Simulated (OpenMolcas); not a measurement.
# Rh²⁺ among point charges: CASSCF and CASPT2 levels and susceptibility, part 2 of 2

Aim: the splitting of the states of Rh²⁺ in the field of 6 point charges, its lowest levels with spin-orbit coupling and its magnetic susceptibility.

OpenMolcas 26.06; ANO-RCC-VDZP, DKH2, active space 7 electrons in 5 orbitals (4d), orbitals: per spin and parity. Surroundings: 6 point charges of -1 e arranged as an octahedron (Oh), 1.93 Å from the ion.

**6. CASPT2: IPEA 0.25, imaginary shift 0.1 (closed shells correlated: 4s 4p)**

a.inp reads:

```
>>> COPY JOB001 $Project.JobIph
&CASPT2
Multistate=10 1 2 3 4 5 6 7 8 9 10
NoMult
Frozen=8 6
IPEA=0.25
Imaginary=0.1
MaxIter=60
WThr=0.0 0.3 0.05
PrWF=0.5
NoMix
>>> COPY JOB002 $Project.JobIph
&CASPT2
Multistate=40 1 2 3 4 5 6 7 8 9 10 11 12 13 14 15 16 17 18 19 20 21 22
23 24 25 26 27 28 29 30 31 32 33 34 35 36 37 38 39 40
NoMult
Frozen=8 6
IPEA=0.25
Imaginary=0.1
MaxIter=60
WThr=0.0 0.3 0.05
PrWF=0.5
NoMix
```

On the command line:

```bash
OMP_NUM_THREADS=1 MOLCAS_MEM=1689 MOLCAS_PROJECT=a pymolcas a.inp > a.log
```

Standard output:

```text
Orbital specifications:
      -----------------------

      Symmetry species                           1   2
                                                ag  au
      Frozen orbitals                            8   6
      Inactive orbitals                          1   3
      Active orbitals                            5   0
      Secondary orbitals                         7  13
      Deleted orbitals                           0   0
      Number of basis functions                 21  22
Type of calculation                        SS-CASPT2
      Fock operator                              state-specific
      IPEA shift                                 0.25
      Real shift                                 0.00
      Imaginary shift                            0.10
      The input orbitals will be transformed to quasi-canonical
Reference energy:       -4782.9385341505
      E2 (Non-variational):      -0.3286822204
      Shift correction:          -0.0001955413
      E2 (Variational):          -0.3288777617
      Total energy:           -4783.2674119122
      Residual norm:              0.0000002833
      Reference weight:           0.93153
      Contributions to the CASPT2 correlation energy
      Active & Virtual Only:         -0.1356908987
      One Inactive Excited:          -0.1372672601
      Two Inactive Excited:          -0.0557240616
Reference energy:       -4782.9385341505
      E2 (Non-variational):      -0.3286781128
      Shift correction:          -0.0001967966
      E2 (Variational):          -0.3288749094
      Total energy:           -4783.2674090599
      Residual norm:              0.0000002829
      Reference weight:           0.93150
      Contributions to the CASPT2 correlation energy
      Active & Virtual Only:         -0.1357360504
      One Inactive Excited:          -0.1372073092
      Two Inactive Excited:          -0.0557347531
::    CASPT2 Root  1     Total energy:  -4783.26741191
::    CASPT2 Root  2     Total energy:  -4783.26740906
::    CASPT2 Root  3     Total energy:  -4783.26741293
::    CASPT2 Root  4     Total energy:  -4783.23616818
::    CASPT2 Root  5     Total energy:  -4783.23729766
::    CASPT2 Root  6     Total energy:  -4783.23746415
::    CASPT2 Root  7     Total energy:  -4783.20095803
::    CASPT2 Root  8     Total energy:  -4783.19046920
::    CASPT2 Root  9     Total energy:  -4783.19050156
::    CASPT2 Root 10     Total energy:  -4783.19049744
Orbital specifications:
      -----------------------

      Symmetry species                           1   2
                                                ag  au
      Frozen orbitals                            8   6
      Inactive orbitals                          1   3
      Active orbitals                            5   0
      Secondary orbitals                         7  13
      Deleted orbitals                           0   0
      Number of basis functions                 21  22
Type of calculation                        SS-CASPT2
      Fock operator                              state-specific
      IPEA shift                                 0.25
      Real shift                                 0.00
      Imaginary shift                            0.10
      The input orbitals will be transformed to quasi-canonical
Reference energy:       -4782.8903126697
      E2 (Non-variational):      -0.3320863353
      Shift correction:          -0.0001836560
      E2 (Variational):          -0.3322699913
      Total energy:           -4783.2225826610
      Residual norm:              0.0000004740
      Reference weight:           0.93196
      Contributions to the CASPT2 correlation energy
      Active & Virtual Only:         -0.1369969042
      One Inactive Excited:          -0.1378725130
      Two Inactive Excited:          -0.0572169181
Reference energy:       -4782.8903126697
      E2 (Non-variational):      -0.3321344205
      Shift correction:          -0.0001838751
      E2 (Variational):          -0.3323182956
      Total energy:           -4783.2226309653
      Residual norm:              0.0000005373
      Reference weight:           0.93194
      Contributions to the CASPT2 correlation energy
      Active & Virtual Only:         -0.1370018262
      One Inactive Excited:          -0.1379145904
      Two Inactive Excited:          -0.0572180039
::    CASPT2 Root  1     Total energy:  -4783.22258266
::    CASPT2 Root  2     Total energy:  -4783.22263097
::    CASPT2 Root  3     Total energy:  -4783.20258145
::    CASPT2 Root  4     Total energy:  -4783.20260964
::    CASPT2 Root  5     Total energy:  -4783.20264594
::    CASPT2 Root  6     Total energy:  -4783.20120296
::    CASPT2 Root  7     Total energy:  -4783.19979091
::    CASPT2 Root  8     Total energy:  -4783.20119047
::    CASPT2 Root  9     Total energy:  -4783.18217597
::    CASPT2 Root 10     Total energy:  -4783.18905657
::    CASPT2 Root 11     Total energy:  -4783.18922083
::    CASPT2 Root 12     Total energy:  -4783.18892731
::    CASPT2 Root 13     Total energy:  -4783.16897462
::    CASPT2 Root 14     Total energy:  -4783.16876568
::    CASPT2 Root 15     Total energy:  -4783.16881008
::    CASPT2 Root 16     Total energy:  -4783.16548329
::    CASPT2 Root 17     Total energy:  -4783.16571426
::    CASPT2 Root 18     Total energy:  -4783.16522918
::    CASPT2 Root 19     Total energy:  -4783.16007690
::    CASPT2 Root 20     Total energy:  -4783.16043112
::    CASPT2 Root 21     Total energy:  -4783.14914633
::    CASPT2 Root 22     Total energy:  -4783.14923184
::    CASPT2 Root 23     Total energy:  -4783.14935239
::    CASPT2 Root 24     Total energy:  -4783.14123512
::    CASPT2 Root 25     Total energy:  -4783.14119608
::    CASPT2 Root 26     Total energy:  -4783.14143721
::    CASPT2 Root 27     Total energy:  -4783.13997834
::    CASPT2 Root 28     Total energy:  -4783.13980243
::    CASPT2 Root 29     Total energy:  -4783.12064263
::    CASPT2 Root 30     Total energy:  -4783.12078710
```

This run took 3.3 s in all on 1 thread, shared host.

SS-CASPT2: lowest energy less the reference's lowest, -0.3289 hartree; reference weights 0.925 to 0.934.

States without spin-orbit coupling:

```tsv
state	degeneracy	E (cm-1)	free-ion L (%)
4T1	3	0	F (97)
4T2	3	6680	F (100)
2E	2	9833	G (53)
2T1	3	14222	G (63)
4A2	1	14585	F (100)
2T2	3	14635	G (79)
4T1	3	16882	P (97)
2T1	3	17194	P (67)
2A1	1	18707	G (100)
2T2	3	21632	H (66)
2T1	3	22372	H (73)
2E	2	23518	H (59)
2T2	3	25935	D (70)
2T1	3	27681	H (60)
2E	2	27988	G (44)
2T2	3	32197	F (95)
2A2	1	34010	F (100)
2T1	3	34048	F (87)
2E	2	49763	D (99)
2T2	3	50459	D (94)
```

With spin-orbit coupling:

| E (cm-1) | Degeneracy | Label | 2S+1 | g |
| --- | --- | --- | --- | --- |
| 0 | 2 | Γ6 | 4 | 4.66 4.66 4.66 |
| 730 | 4 | Γ8 | 4 |  |
| 1920 | 4 | Γ8 | 4 |  |
| 2560 | 2 | Γ7 | 4 | 0.53 0.53 0.53 |
| 8030 | 4 | Γ8 | 4 |  |
| 8100 | 2 | Γ6 | 4 | 2.69 2.69 2.69 |
| 8430 | 4 | Γ8 | 4 |  |
| 8880 | 2 | Γ7 | 4 | 2.44 2.44 2.44 |
| 11430 | 4 | Γ8 | 2 |  |
| 15150 | 4 | Γ8 | 2 |  |
| 16200 | 4 | Γ8 | 2 |  |
| 16330 | 4 | Γ8 | 4 |  |
| 16510 | 2 | Γ6 | 2 | 0.91 0.91 0.91 |
| 16970 | 2 | Γ7 | 2 | 0.12 0.12 0.12 |
| 17330 | 4 | Γ8 | 2 |  |
| 17990 | 4 | Γ8 | 4 |  |
| 18090 | 2 | Γ7 | 4 | 1.56 1.56 1.56 |
| 18340 | 2 | Γ6 | 2 | 1.72 1.72 1.72 |
| 19840 | 2 | Γ6 | 2 | 2.15 2.15 2.15 |
| 20640 | 4 | Γ8 | 4 |  |
| 21770 | 2 | Γ6 | 2 | 1.98 1.98 1.98 |
| 23140 | 2 | Γ7 | 2 | 2.22 2.22 2.22 |
| 23780 | 4 | Γ8 | 2 |  |
| 24100 | 2 | Γ6 | 2 | 2.50 2.50 2.50 |

Powder χT (cm³ K/mol): 2.05 at 2 K, 2.07 at 5 K, 2.09 at 10 K, 2.15 at 20 K, 2.30 at 50 K, 2.57 at 100 K, 2.83 at 150 K, 3.07 at 200 K, 3.29 at 250 K, 3.46 at 300 K.

A ligand-field fit to the states below 45000 cm-1 gives 10Dq = 7031 cm-1, B = 736 cm-1 and C = 3294 cm-1 (C/B = 4.47), with a deviation of 442 cm-1.

**7. The methods side by side**

A. CASSCF
B. SS-CASPT2, IPEA 0.25, imaginary shift 0.1 (closed shells correlated: 4s 4p)

```tsv
method	ground state	first state of that spin (cm-1)	first gap with spin-orbit (cm-1)	χT at 300 K
A	4T1	4T2 6092	716.1	3.51
B	4T1	4T2 6680	731.7	3.46
```

**8. Results**

What follows sums up all 2 parts.

| quantity | value |
| --- | --- |
| method | SS-CASPT2, IPEA 0.25, imaginary shift 0.1 (closed shells correlated: 4s 4p) |
| spin-free ground state | 4T1, 3-fold in its orbital part |
| first state of the same spin within the active space | 4T2 at 6680 cm⁻¹ |
| lowest level | 2-fold Γ6, g = 4.66, 4.66, 4.66 |
| next level | 731.7 cm⁻¹ |
| χT at 300 K | 3.46 cm³ K/mol |
| effective moment at 300 K | 5.26 μB |

Cost by method:

```tsv
method	time of its own steps	time with the reference
A. CASSCF	10 s	10 s
B. SS-CASPT2, IPEA 0.25, imaginary shift 0.1, +4s 4p	3.3 s	13 s
```

Times are of one thread on a shared host.

**Reading.** The spin-free ground state (4T1) comes to 97 % from free-ion F terms and keeps the highest spin of the shell. χT at 300 K is 3.46, against 1.88 cm³ K/mol for the spin alone, so orbital moment adds to it. An active space of the d shell alone favours high spin; real ions in strong fields can be low spin. A ligand-field fit to the states below 45000 cm-1 gives 10Dq = 7031 cm-1, B = 736 cm-1 and C = 3294 cm-1 (C/B = 4.47), with a deviation of 442 cm-1. CASPT2 does not keep the components of a term degenerate, and the means are used. The field of point charges can differ much from that of real complexes. With metal d orbitals alone active, the gaps between spin states are rough; where two lie within a few thousand cm-1, their order is open. Point charges carry no covalency, so the field is a model and not that of real ligands.
